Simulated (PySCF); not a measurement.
**KLi at other levels of theory**

What do other methods print for KLi?

The runs use PySCF 2.14.0; method and basis as typed in the scripts.

2 further runs of the same task are left out: 2 that didn't finish.

### 1 The starting structure

KLi: 2 atoms, charge 0, spin multiplicity 1.

No contacts short enough for the rule that draws bonds.

### 2 The base run

input.py reads:

```python
from pyscf import gto, scf, cc

mol = gto.M(
    atom='K 0 0 0; Li 0 0 3.714',
    basis='sto-3g',
    charge=0,
    spin=0,
    verbose=4,
)
mf = scf.RHF(mol)
mf = mf.density_fit(auxbasis='def2-universal-jkfit')
mf.kernel()
mycc = cc.CCSD(mf)
mycc.kernel()
mycc.ccsd_t()
mf.dip_moment()
print('orbital energies (hartree):', mf.mo_energy[..., max(0, mol.nelec[1]-3):mol.nelec[0]+3].round(4))
```

Launch:

```console
$ python input.py
```

What it wrote, cut to the lines that bear on the results:

```text
[lines on the frontier levels of each cycle are left out]
PySCF version 2.14.0

[INPUT] verbose = 4
[INPUT] num. atoms = 2
[INPUT] num. electrons = 22
[INPUT] charge = 0
[INPUT] spin (= nelec alpha-beta = 2S) = 0
[INPUT] symmetry False subgroup None
[INPUT] Mole.unit = angstrom
[INPUT] Symbol           X                Y                Z      unit          X                Y                Z       unit  Magmom
[INPUT]  1 K      0.000000000000   0.000000000000   0.000000000000 AA    0.000000000000   0.000000000000   0.000000000000 Bohr   0.0
[INPUT]  2 Li     0.000000000000   0.000000000000   3.714000000000 AA    0.000000000000   0.000000000000   7.018442826635 Bohr   0.0

nuclear repulsion = 8.12145961831987
number of shells = 10
number of NR pGTOs = 54
number of NR cGTOs = 18
basis = sto-3g
ecp = {}

******** <class 'pyscf.df.df_jk.DFRHF'> ********
method = DFRHF
initial guess = minao
damping factor = 0
level_shift factor = 0
DIIS = <class 'pyscf.scf.diis.CDIIS'>
diis_start_cycle = 1
diis_space = 8
diis_damp = 0
SCF conv_tol = 1e-09
SCF conv_tol_grad = None
SCF max_cycles = 50
direct_scf = False
Set gradient conv threshold to 3.16228e-05
Initial guess from minao.
******** <class 'pyscf.df.df.DF'> ********
auxbasis = def2-universal-jkfit
init E= -599.929298685093
cycle= 1 E= -600.412165990302  delta_E= -0.483  |g|= 0.0414  |ddm|= 1.17
cycle= 2 E= -600.414881865122  delta_E= -0.00272  |g|= 0.0134  |ddm|= 0.251
cycle= 3 E= -600.415074843999  delta_E= -0.000193  |g|= 0.00257  |ddm|= 0.0582
cycle= 4 E= -600.415085946882  delta_E= -1.11e-05  |g|= 0.000465  |ddm|= 0.0166
cycle= 5 E= -600.415086293174  delta_E= -3.46e-07  |g|= 9.27e-05  |ddm|= 0.00241
cycle= 6 E= -600.415086308272  delta_E= -1.51e-08  |g|= 7.55e-06  |ddm|= 0.000584
cycle= 7 E= -600.41508630834  delta_E= -6.72e-11  |g|= 6.91e-07  |ddm|= 3.98e-05
Extra cycle  E= -600.415086308339  delta_E= 1.14e-13  |g|= 2.14e-07  |ddm|= 2.88e-06
converged SCF energy = -600.415086308339

******** <class 'pyscf.cc.dfccsd.RCCSD'> ********
CC2 = 0
CCSD nocc = 11, nmo = 18
max_cycle = 50
direct = 0
conv_tol = 1e-07
conv_tol_normt = 1e-05
diis_space = 6
diis_start_cycle = 0
diis_start_energy_diff = 1e+09
Init t2, MP2 energy = -600.445615499566  E_corr(MP2) -0.0305291912267978
Init E_corr(RCCSD) = -0.0305291912268434
cycle = 1  E_corr(RCCSD) = -0.0374243160721632  dE = -0.00689512485  norm(t1,t2) = 0.0704617
cycle = 2  E_corr(RCCSD) = -0.0405280022226625  dE = -0.00310368615  norm(t1,t2) = 0.0369754
cycle = 3  E_corr(RCCSD) = -0.0433082797174001  dE = -0.00278027749  norm(t1,t2) = 0.0211565
cycle = 4  E_corr(RCCSD) = -0.0435520815243846  dE = -0.000243801807  norm(t1,t2) = 0.00682873
cycle = 5  E_corr(RCCSD) = -0.0435551818346944  dE = -3.10031031e-06  norm(t1,t2) = 0.00253887
cycle = 6  E_corr(RCCSD) = -0.0436146034008527  dE = -5.94215662e-05  norm(t1,t2) = 0.000872633
cycle = 7  E_corr(RCCSD) = -0.0436065433859752  dE = 8.06001488e-06  norm(t1,t2) = 0.00018188
cycle = 8  E_corr(RCCSD) = -0.0436076372306287  dE = -1.09384465e-06  norm(t1,t2) = 5.16295e-05
cycle = 9  E_corr(RCCSD) = -0.0436075764198382  dE = 6.08107905e-08  norm(t1,t2) = 1.80528e-05
cycle = 10  E_corr(RCCSD) = -0.0436077957069706  dE = -2.19287132e-07  norm(t1,t2) = 9.17e-06
cycle = 11  E_corr(RCCSD) = -0.0436078110651317  dE = -1.53581611e-08  norm(t1,t2) = 4.68177e-06
RCCSD converged
E(RCCSD) = -600.4586941194046  E_corr = -0.04360781106513169
RCCSD(T) correction = -0.000731993941450661
Dipole moment(X, Y, Z, Debye):  0.00000, -0.00000, -7.35217
orbital energies (hartree): [-0.9194 -0.9155 -0.083   0.1239  0.2207  0.2207]
```

It took 1.3 s on 1 thread, shared host.

It gives: E(SCF) = -600.415086 Eh, 7 cycles, E(CCSD) − E(SCF) = -0.04361 Eh, (T) = -0.00073 Eh, μ = 7.35 D (of the SCF density).

The bond length is a typed value, not an optimised one.

### 3 SCF alone

Run 1 changes step after the SCF: ccsd(t) → none.

Changes to input.py since step 2:

```diff
@@ -1,2 +1,2 @@
-from pyscf import gto, scf, cc
+from pyscf import gto, scf
 
@@ -12,5 +12,2 @@
 mf.kernel()
-mycc = cc.CCSD(mf)
-mycc.kernel()
-mycc.ccsd_t()
 mf.dip_moment()
```

Launch:

```console
$ python input.py
```

What it wrote, cut to the lines that bear on the results:

```text
[lines on the frontier levels of each cycle are left out]
[... 37 set-up lines left out, the same as in an earlier log ...]
init E= -599.929298685093
cycle= 1 E= -600.412165990302  delta_E= -0.483  |g|= 0.0414  |ddm|= 1.17
cycle= 2 E= -600.414881865122  delta_E= -0.00272  |g|= 0.0134  |ddm|= 0.251
cycle= 3 E= -600.415074843999  delta_E= -0.000193  |g|= 0.00257  |ddm|= 0.0582
cycle= 4 E= -600.415085946882  delta_E= -1.11e-05  |g|= 0.000465  |ddm|= 0.0166
cycle= 5 E= -600.415086293174  delta_E= -3.46e-07  |g|= 9.27e-05  |ddm|= 0.00241
cycle= 6 E= -600.415086308272  delta_E= -1.51e-08  |g|= 7.55e-06  |ddm|= 0.000584
cycle= 7 E= -600.41508630834  delta_E= -6.72e-11  |g|= 6.91e-07  |ddm|= 3.98e-05
Extra cycle  E= -600.415086308339  delta_E= 1.14e-13  |g|= 2.14e-07  |ddm|= 2.88e-06
converged SCF energy = -600.415086308339
Dipole moment(X, Y, Z, Debye):  0.00000, -0.00000, -7.35217
orbital energies (hartree): [-0.9194 -0.9155 -0.083   0.1239  0.2207  0.2207]
```

Wall time 1.1 s (1 thread, shared host).

This run: E(SCF) = -600.415086 Eh (no change), 7 cycles, μ = 7.35 D.

### 4 Population analysis

Run 2 changes step after the SCF: ccsd(t) → analyze.

input.py reads:

```python
from pyscf import gto, scf

mol = gto.M(
    atom='K 0 0 0; Li 0 0 3.714',
    basis='sto-3g',
    charge=0,
    spin=0,
    verbose=4,
)
mf = scf.RHF(mol)
mf = mf.density_fit(auxbasis='def2-universal-jkfit')
mf.kernel()
mf.analyze()
print('orbital energies (hartree):', mf.mo_energy[..., max(0, mol.nelec[1]-3):mol.nelec[0]+3].round(4))
```

Launch:

```console
$ python input.py
```

What it wrote:

```text
[... 37 set-up lines left out, the same as in an earlier log ...]
init E= -599.929298685093
  HOMO = -0.116346949718342  LUMO = 0.029175127078219  gap/eV = 3.95986
cycle= 1 E= -600.412165990302  delta_E= -0.483  |g|= 0.0414  |ddm|= 1.17
  HOMO = -0.0790199283336367  LUMO = 0.118960181421855  gap/eV = 5.38731
cycle= 2 E= -600.414881865122  delta_E= -0.00272  |g|= 0.0134  |ddm|= 0.251
  HOMO = -0.0824921105498044  LUMO = 0.123825626996353  gap/eV = 5.61419
cycle= 3 E= -600.415074843999  delta_E= -0.000193  |g|= 0.00257  |ddm|= 0.0582
  HOMO = -0.0830430449661639  LUMO = 0.123847969765096  gap/eV = 5.62979
cycle= 4 E= -600.415085946882  delta_E= -1.11e-05  |g|= 0.000465  |ddm|= 0.0166
  HOMO = -0.0829829371887251  LUMO = 0.123914300169067  gap/eV = 5.62996
cycle= 5 E= -600.415086293174  delta_E= -3.46e-07  |g|= 9.27e-05  |ddm|= 0.00241
  HOMO = -0.0829700317231144  LUMO = 0.123947611103177  gap/eV = 5.63052
cycle= 6 E= -600.415086308272  delta_E= -1.51e-08  |g|= 7.55e-06  |ddm|= 0.000584
  HOMO = -0.0829662930352321  LUMO = 0.123948357194168  gap/eV = 5.63043
cycle= 7 E= -600.41508630834  delta_E= -6.72e-11  |g|= 6.91e-07  |ddm|= 3.98e-05
  HOMO = -0.0829662527118445  LUMO = 0.123948580591808  gap/eV = 5.63044
Extra cycle  E= -600.415086308339  delta_E= 1.14e-13  |g|= 2.14e-07  |ddm|= 2.88e-06
converged SCF energy = -600.415086308339
**** SCF Summaries ****
Total Energy =                        -600.415086308339482
Nuclear Repulsion Energy =               8.121459618319872
One-electron Energy =                 -843.299726213646409
Two-electron Energy =                  234.763180286987108
Two-electron Coulomb Energy =          269.365891270804923
DFT Exchange-Correlation Energy =      -34.602710983817815
HOMO-LUMO gap [eV] =                     5.630439402289643
**** MO energy ****
MO #1   energy= -131.986985084582  occ= 2
MO #2   energy= -14.2039607480043  occ= 2
MO #3   energy= -11.3079410534975  occ= 2
MO #4   energy= -11.3079410534975  occ= 2
MO #5   energy= -11.3075622371654  occ= 2
MO #6   energy= -2.2311375860475   occ= 2
MO #7   energy= -1.70381227594445  occ= 2
MO #8   energy= -0.919445073432901 occ= 2
MO #9   energy= -0.919445073432898 occ= 2
MO #10  energy= -0.915487024445202 occ= 2
MO #11  energy= -0.0829662527118445 occ= 2
MO #12  energy= 0.123948580591808  occ= 0
MO #13  energy= 0.220668414971997  occ= 0
MO #14  energy= 0.220668414971997  occ= 0
MO #15  energy= 0.226139658344819  occ= 0
MO #16  energy= 0.334168707225408  occ= 0
MO #17  energy= 0.334168707225412  occ= 0
MO #18  energy= 0.446842573145143  occ= 0
 ** Mulliken pop on meta-lowdin orthogonal AOs  **
 ** Mulliken pop  **
pop of  0 K 1s            1.99999
pop of  0 K 2s            1.99997
pop of  0 K 3s            1.99944
pop of  0 K 4s            0.50495
pop of  0 K 2px           1.99998
pop of  0 K 2py           1.99998
pop of  0 K 2pz           1.99996
pop of  0 K 3px           1.99865
pop of  0 K 3py           1.99865
pop of  0 K 3pz           1.99822
pop of  0 K 4px           0.00135
pop of  0 K 4py           0.00135
pop of  0 K 4pz           0.01159
pop of  1 Li 1s           1.99966
pop of  1 Li 2s           1.45411
pop of  1 Li 2px          0.00002
pop of  1 Li 2py          0.00002
pop of  1 Li 2pz          0.03210
 ** Mulliken atomic charges  **
charge of    0K =      0.48592
charge of    1Li =     -0.48592
Dipole moment(X, Y, Z, Debye):  0.00000, -0.00000, -7.35217
orbital energies (hartree): [-0.9194 -0.9155 -0.083   0.1239  0.2207  0.2207]
```

It took 1.4 s on 1 thread, shared host.

Result: E(SCF) = -600.415086 Eh (no change), 7 cycles, μ = 7.35 D.

### 5 Polarisability

Run 3 changes step after the SCF: ccsd(t) → polarizability.

Changes to input.py since step 2:

```diff
@@ -1,2 +1,3 @@
-from pyscf import gto, scf, cc
+from pyscf import gto, scf
+from pyscf.prop.polarizability import rhf as pol
 
@@ -12,5 +13,4 @@
 mf.kernel()
-mycc = cc.CCSD(mf)
-mycc.kernel()
-mycc.ccsd_t()
+print('polarizability (a.u.)')
+print(pol.Polarizability(mf).polarizability().round(4))
 mf.dip_moment()
```

Launch:

```console
$ python input.py
```

What it wrote, cut to the lines that bear on the results:

```text
[lines on the frontier levels of each cycle are left out]
[... 37 set-up lines left out, the same as in an earlier log ...]
init E= -599.929298685093
cycle= 1 E= -600.412165990302  delta_E= -0.483  |g|= 0.0414  |ddm|= 1.17
cycle= 2 E= -600.414881865122  delta_E= -0.00272  |g|= 0.0134  |ddm|= 0.251
cycle= 3 E= -600.415074843999  delta_E= -0.000193  |g|= 0.00257  |ddm|= 0.0582
cycle= 4 E= -600.415085946882  delta_E= -1.11e-05  |g|= 0.000465  |ddm|= 0.0166
cycle= 5 E= -600.415086293174  delta_E= -3.46e-07  |g|= 9.27e-05  |ddm|= 0.00241
cycle= 6 E= -600.415086308272  delta_E= -1.51e-08  |g|= 7.55e-06  |ddm|= 0.000584
cycle= 7 E= -600.41508630834  delta_E= -6.72e-11  |g|= 6.91e-07  |ddm|= 3.98e-05
Extra cycle  E= -600.415086308339  delta_E= 1.14e-13  |g|= 2.14e-07  |ddm|= 2.88e-06
converged SCF energy = -600.415086308339
polarizability (a.u.)
Isotropic polarizability 121.412228674
Polarizability anisotropy 165.410550477
[[ 66.2754   0.      -0.    ]
 [  0.      66.2754   0.    ]
 [ -0.       0.     231.6859]]
Dipole moment(X, Y, Z, Debye):  0.00000, -0.00000, -7.35217
orbital energies (hartree): [-0.9194 -0.9155 -0.083   0.1239  0.2207  0.2207]
```

Run time: 1.4 s. Hardware: 1 thread, shared host.

Outcome: E(SCF) = -600.415086 Eh (no change), 7 cycles, μ = 7.35 D, α(xx, yy, zz) = 66.3, 66.3, 231.7 bohr³.

(Continued in part 2 of 2.)
